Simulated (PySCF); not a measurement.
# C₄H₅BrNO+: magnetic properties

Wanted: magnetic properties for C₄H₅BrNO+ (`C[n+]1cocc1Br`).

Computed with PySCF 2.14.0 and routines of our own; the level stands in each step. Atoms count from 0.

### 1 The starting structure

12 atoms, charge 1, multiplicity 1; geometry from: GFN2-xTB.

### 2 Magnetic properties: GIAO KT3/pcSseg-1

The job: settings as JSON, then the geometry in Å.

```
{"job": {"kind": "mag", "xc": "KT3", "basis": "pcSseg-1", "isotopologues": 2}, "charge": 1, "multiplicity": 1}
C     -1.655908     0.039429     0.093879
N     -0.233513    -0.142309     0.032986
C      0.450630    -1.267249     0.157550
O      1.727223    -1.053911     0.047916
C      1.916819     0.254847    -0.157597
C      0.691314     0.865957    -0.173091
Br     0.200649     2.641357    -0.406341
H     -2.016325     0.473196    -0.840622
H     -2.143585    -0.917376     0.262442
H     -1.909182     0.726493     0.903361
H      0.058267    -2.255466     0.328044
H      2.914809     0.634347    -0.274554
```

Level: GIAO KT3/pcSseg-1 magnetisability, rotational g tensor and spin-rotation constants, non-relativistic, gas phase.

Command:

```bash
OMP_NUM_THREADS=1 python excited_run.py task.json out
```

One launch serves the whole session: the jobs run in the order shown.

Output:

```text
coarse grid: 50712 points
cycle   1  E = -2872.4044097421  dE =  3.768e-01  |g| = 7.119e-01  |ddm| = 3.408e+00
cycle   2  E = -2872.1221152100  dE =  2.823e-01  |g| = 1.288e+00  |ddm| = 1.291e+00
cycle   3  E = -2872.4434301954  dE = -3.213e-01  |g| = 3.347e-01  |ddm| = 1.067e+00
cycle   4  E = -2872.4614364041  dE = -1.801e-02  |g| = 1.617e-01  |ddm| = 3.424e-01
cycle   5  E = -2872.4677231425  dE = -6.287e-03  |g| = 4.552e-02  |ddm| = 1.552e-01
cycle   6  E = -2872.4680962627  dE = -3.731e-04  |g| = 1.779e-02  |ddm| = 4.510e-02
cycle   7  E = -2872.4681686277  dE = -7.236e-05  |g| = 6.802e-03  |ddm| = 2.111e-02
cycle   8  E = -2872.4681789321  dE = -1.030e-05  |g| = 1.392e-03  |ddm| = 6.980e-03
cycle   9  E = -2872.4681793072  dE = -3.752e-07  |g| = 4.454e-04  |ddm| = 1.167e-03
final grid: 106968 points
cycle  10  E = -2872.4682161470  dE =  1.290e-07  |g| = 9.239e-04  |ddm| = 2.239e-03
cycle  11  E = -2872.4682152902  dE =  8.567e-07  |g| = 2.009e-03  |ddm| = 2.584e-03
cycle  12  E = -2872.4682163549  dE = -1.065e-06  |g| = 2.194e-04  |ddm| = 1.820e-03
cycle  13  E = -2872.4682163659  dE = -1.102e-08  |g| = 3.591e-05  |ddm| = 2.078e-04
cycle  14  E = -2872.4682163661  dE = -2.356e-10  |g| = 9.906e-06  |ddm| = 2.739e-05
converged SCF energy = -2872.4682163661

Magnetisability tensor (1e-30 J/T^2)
    -1048.39       18.79      -34.25
       18.79    -1080.52      -72.76
      -34.25      -72.76    -1551.13
isotropic -1226.68   principal values   -1564.00  -1084.32  -1031.72
isotropic susceptibility -73.872 1e-6 cm^3/mol

Inertial axes            a          b          c
rot. const./GHz      3.7337     1.2481     0.9409
chi total           -64.814    -62.617    -94.186
chi diamagnetic    -420.419   -923.117  -1240.254
chi paramagnetic    355.605    860.500   1146.068
quadrupole/D A       12.752      5.433    -18.185
g nuclear            0.6039     0.4991     0.5226
g electronic        -0.6238    -0.5046    -0.5066
g total             -0.0199    -0.0054     0.0160

Spin-rotation constants (kHz, H = +C I.J)
atom  isotope        aa         bb         cc
  1    14N        0.477      0.221      0.055
  6   79Br        2.703      3.375      1.704
  7     1H       -0.272     -0.129     -0.030
  8     1H       -0.104     -0.065     -0.121
  9     1H       -0.275     -0.129     -0.029
 10     1H        0.139     -0.082     -0.116
 11     1H       -0.415      0.111     -0.116
  0    13C*       0.695      0.176      0.154
  2    13C*       1.430      0.488      0.199
  3    17O*      -1.557     -0.514     -0.086
  4    13C*       1.449      0.480      0.192
  5    13C*       1.522      0.414      0.195
* in the singly substituted isotopologue

Isotopologues: g along a, b, c
2H    at 7,8,9,10,11       -0.0171    -0.0053     0.0147
13C   at 0                 -0.0194    -0.0054     0.0158
```

Run time: 53 s. Hardware: 1 thread of Arm Neoverse N1, shared host; peak memory 0.67 GiB.

Key values:

```
              quantity                     value
       magnetisability          -1227·10⁻³⁰ J/T²
  molar susceptibility        -73.9·10⁻⁶ cm³/mol
rotational g (a, b, c)  -0.0199, -0.0054, 0.0160
```

### 3 Magnetic properties: GIAO X3LYP/cc-pVDZ

The job, as its differences from that of step 2:

```diff
@@ -1,2 +1,2 @@
-{"job": {"kind": "mag", "xc": "KT3", "basis": "pcSseg-1", "isotopologues": 2}, "charge": 1, "multiplicity": 1}
+{"job": {"kind": "mag", "xc": "X3LYP", "basis": "cc-pVDZ"}, "charge": 1, "multiplicity": 1}
 C     -1.655908     0.039429     0.093879
```

Level: GIAO X3LYP/cc-pVDZ magnetisability, rotational g tensor and spin-rotation constants, non-relativistic, gas phase.

Output:

```text
coarse grid: 50712 points
cycle   1  E = -2858.9993541523  dE =  7.506e-01  |g| = 5.310e-01  |ddm| = 6.757e+00
cycle   2  E = -2858.8561284926  dE =  1.432e-01  |g| = 9.933e-01  |ddm| = 1.934e+00
cycle   3  E = -2859.0624533164  dE = -2.063e-01  |g| = 1.179e-01  |ddm| = 1.261e+00
cycle   4  E = -2859.0649373943  dE = -2.484e-03  |g| = 5.955e-02  |ddm| = 2.562e-01
cycle   5  E = -2859.0657879448  dE = -8.506e-04  |g| = 1.305e-02  |ddm| = 1.047e-01
cycle   6  E = -2859.0658181511  dE = -3.021e-05  |g| = 5.482e-03  |ddm| = 2.433e-02
cycle   7  E = -2859.0658252895  dE = -7.138e-06  |g| = 1.050e-03  |ddm| = 9.970e-03
final grid: 106968 points
cycle   8  E = -2859.0658251634  dE =  3.831e-07  |g| = 1.634e-03  |ddm| = 5.115e-03
cycle   9  E = -2859.0658237683  dE =  1.395e-06  |g| = 2.841e-03  |ddm| = 7.236e-03
cycle  10  E = -2859.0658258492  dE = -2.081e-06  |g| = 1.470e-04  |ddm| = 4.473e-03
cycle  11  E = -2859.0658258545  dE = -5.355e-09  |g| = 3.290e-05  |ddm| = 3.648e-04
cycle  12  E = -2859.0658258548  dE = -2.565e-10  |g| = 7.117e-06  |ddm| = 5.266e-05
converged SCF energy = -2859.0658258548

Magnetisability tensor (1e-30 J/T^2)
    -1060.66       19.57      -35.35
       19.57    -1089.69      -75.63
      -35.35      -75.63    -1578.86
isotropic -1243.07   principal values   -1592.22  -1094.95  -1042.04
isotropic susceptibility -74.859 1e-6 cm^3/mol

Inertial axes            a          b          c
rot. const./GHz      3.7337     1.2481     0.9409
chi total           -65.363    -63.329    -95.886
chi diamagnetic    -420.556   -923.175  -1240.676
chi paramagnetic    355.193    859.845   1144.791
quadrupole/D A       12.635      5.182    -17.817
g nuclear            0.6039     0.4991     0.5226
g electronic        -0.6230    -0.5042    -0.5060
g total             -0.0192    -0.0050     0.0166

Spin-rotation constants (kHz, H = +C I.J)
atom  isotope        aa         bb         cc
  1    14N        0.465      0.219      0.047
  6   79Br        2.204      2.971      1.504
  7     1H       -0.284     -0.133     -0.032
  8     1H       -0.118     -0.068     -0.124
  9     1H       -0.287     -0.133     -0.032
 10     1H        0.138     -0.086     -0.119
 11     1H       -0.433      0.111     -0.117
  0    13C*       0.609      0.150      0.139
  2    13C*       1.402      0.482      0.178
  3    17O*      -1.525     -0.499     -0.069
  4    13C*       1.420      0.465      0.170
  5    13C*       1.513      0.418      0.180
* in the singly substituted isotopologue
```

Run time: 36 s. Hardware: 1 thread of Arm Neoverse N1, shared host; peak memory 0.72 GiB.

Key values:

```
              quantity                     value
       magnetisability          -1243·10⁻³⁰ J/T²
  molar susceptibility        -74.9·10⁻⁶ cm³/mol
rotational g (a, b, c)  -0.0192, -0.0050, 0.0166
```

### 4 Magnetic properties: GIAO CAM-B3LYP/def2-SVP

The job, as its differences from that of step 3:

```diff
@@ -1,2 +1,2 @@
-{"job": {"kind": "mag", "xc": "X3LYP", "basis": "cc-pVDZ"}, "charge": 1, "multiplicity": 1}
+{"job": {"kind": "mag", "xc": "CAM-B3LYP", "basis": "def2-SVP", "scf": {"aux": "sto-3g", "max_cycle": 65}}, "charge": 1, "multiplicity": 1}
 C     -1.655908     0.039429     0.093879
```

With the program's defaults for keys left out, this is: GIAO CAM-B3LYP/def2-SVP magnetisability, rotational g tensor and spin-rotation constants, non-relativistic, gas phase.

Output:

```text
final grid: 106968 points
cycle   1  E = -2862.9184659826  dE =  7.450e-01  |g| = 7.636e-01  |ddm| = 4.003e+00
cycle   2  E = -2862.9755969194  dE = -5.713e-02  |g| = 7.004e-01  |ddm| = 1.589e+00
cycle   3  E = -2863.0880084432  dE = -1.124e-01  |g| = 1.699e-01  |ddm| = 8.460e-01
cycle   4  E = -2863.0941783798  dE = -6.170e-03  |g| = 7.286e-02  |ddm| = 2.092e-01
cycle   5  E = -2863.0955321212  dE = -1.354e-03  |g| = 1.449e-02  |ddm| = 8.855e-02
cycle   6  E = -2863.0955753695  dE = -4.325e-05  |g| = 3.216e-03  |ddm| = 1.581e-02
cycle   7  E = -2863.0955808079  dE = -5.438e-06  |g| = 1.799e-03  |ddm| = 8.438e-03
cycle   8  E = -2863.0955818191  dE = -1.011e-06  |g| = 5.109e-04  |ddm| = 3.241e-03
cycle   9  E = -2863.0955819778  dE = -1.587e-07  |g| = 1.480e-04  |ddm| = 1.593e-03
cycle  10  E = -2863.0955819858  dE = -8.067e-09  |g| = 6.403e-05  |ddm| = 3.150e-04
cycle  11  E = -2863.0955819870  dE = -1.199e-09  |g| = 2.115e-05  |ddm| = 9.024e-05
cycle  12  E = -2863.0955819872  dE = -1.742e-10  |g| = 7.498e-06  |ddm| = 3.556e-05
converged SCF energy = -2863.0955819872

Magnetisability tensor (1e-30 J/T^2)
    -1085.56       23.79      -33.33
       23.79    -1163.98      -62.17
      -33.33      -62.17    -1562.69
isotropic -1270.74   principal values   -1573.94  -1164.55  -1073.74
isotropic susceptibility -76.526 1e-6 cm^3/mol

Inertial axes            a          b          c
rot. const./GHz      3.7337     1.2481     0.9409
chi total           -69.952    -64.842    -94.785
chi diamagnetic    -423.463   -925.715  -1244.111
chi paramagnetic    353.511    860.874   1149.326
quadrupole/D A       12.543      4.469    -17.012
g nuclear            0.6039     0.4991     0.5226
g electronic        -0.6201    -0.5048    -0.5080
g total             -0.0162    -0.0056     0.0146

Spin-rotation constants (kHz, H = +C I.J)
atom  isotope        aa         bb         cc
  1    14N        0.365      0.164      0.032
  6   79Br        1.217      2.481      1.415
  7     1H       -0.305     -0.140     -0.029
  8     1H       -0.118     -0.072     -0.131
  9     1H       -0.308     -0.140     -0.029
 10     1H        0.102     -0.095     -0.124
 11     1H       -0.442      0.096     -0.121
  0    13C*       0.559      0.177      0.129
  2    13C*       1.139      0.359      0.143
  3    17O*      -1.240     -0.420     -0.059
  4    13C*       1.065      0.382      0.136
  5    13C*       1.125      0.284      0.131
* in the singly substituted isotopologue
```

Wall time 24 s (1 thread of Arm Neoverse N1, shared host); peak memory 0.46 GiB.

A normal end doesn't make this result sound: the fitting basis sto-3g is not made for Coulomb and exchange fitting here.

### 5 Magnetic properties side by side

```
             level  ξ (10⁻³⁰ J/T²)     g(a)     g(b)  gap (eV)  functions  time
 GIAO KT3/pcSseg-1           -1227  -0.0199  -0.0054      4.06        168  53 s
GIAO X3LYP/cc-pVDZ           -1243  -0.0192  -0.0050      5.79        136  36 s
```

### 6 Summary of results

| quantity | value |
| --- | --- |
| magnetisability (step 2, GIAO KT3/pcSseg-1) | -1227·10⁻³⁰ J/T² |
| molar susceptibility (step 2, GIAO KT3/pcSseg-1) | -73.9·10⁻⁶ cm³/mol |
| rotational g (a, b, c) (step 2, GIAO KT3/pcSseg-1) | -0.0199, -0.0054, 0.0160 |
| magnetisability over the levels | -1243 to -1227·10⁻³⁰ J/T² |
| runs | 0 failed, 1 ended on unsound input |

Steps that list no spin-orbit terms leave them out, which matters at and beside the heavy atoms. For an ion, the motion of the centre of mass in the field is left out. The magnetisability spreads by 1.3 % over 2 levels, from GIAO X3LYP/cc-pVDZ (36 s) to GIAO KT3/pcSseg-1 (53 s); the runs took 36 s to 53 s. Two levels can agree by chance, so this spread shows no convergence. Vibrational averaging and real surroundings are missing from these values.
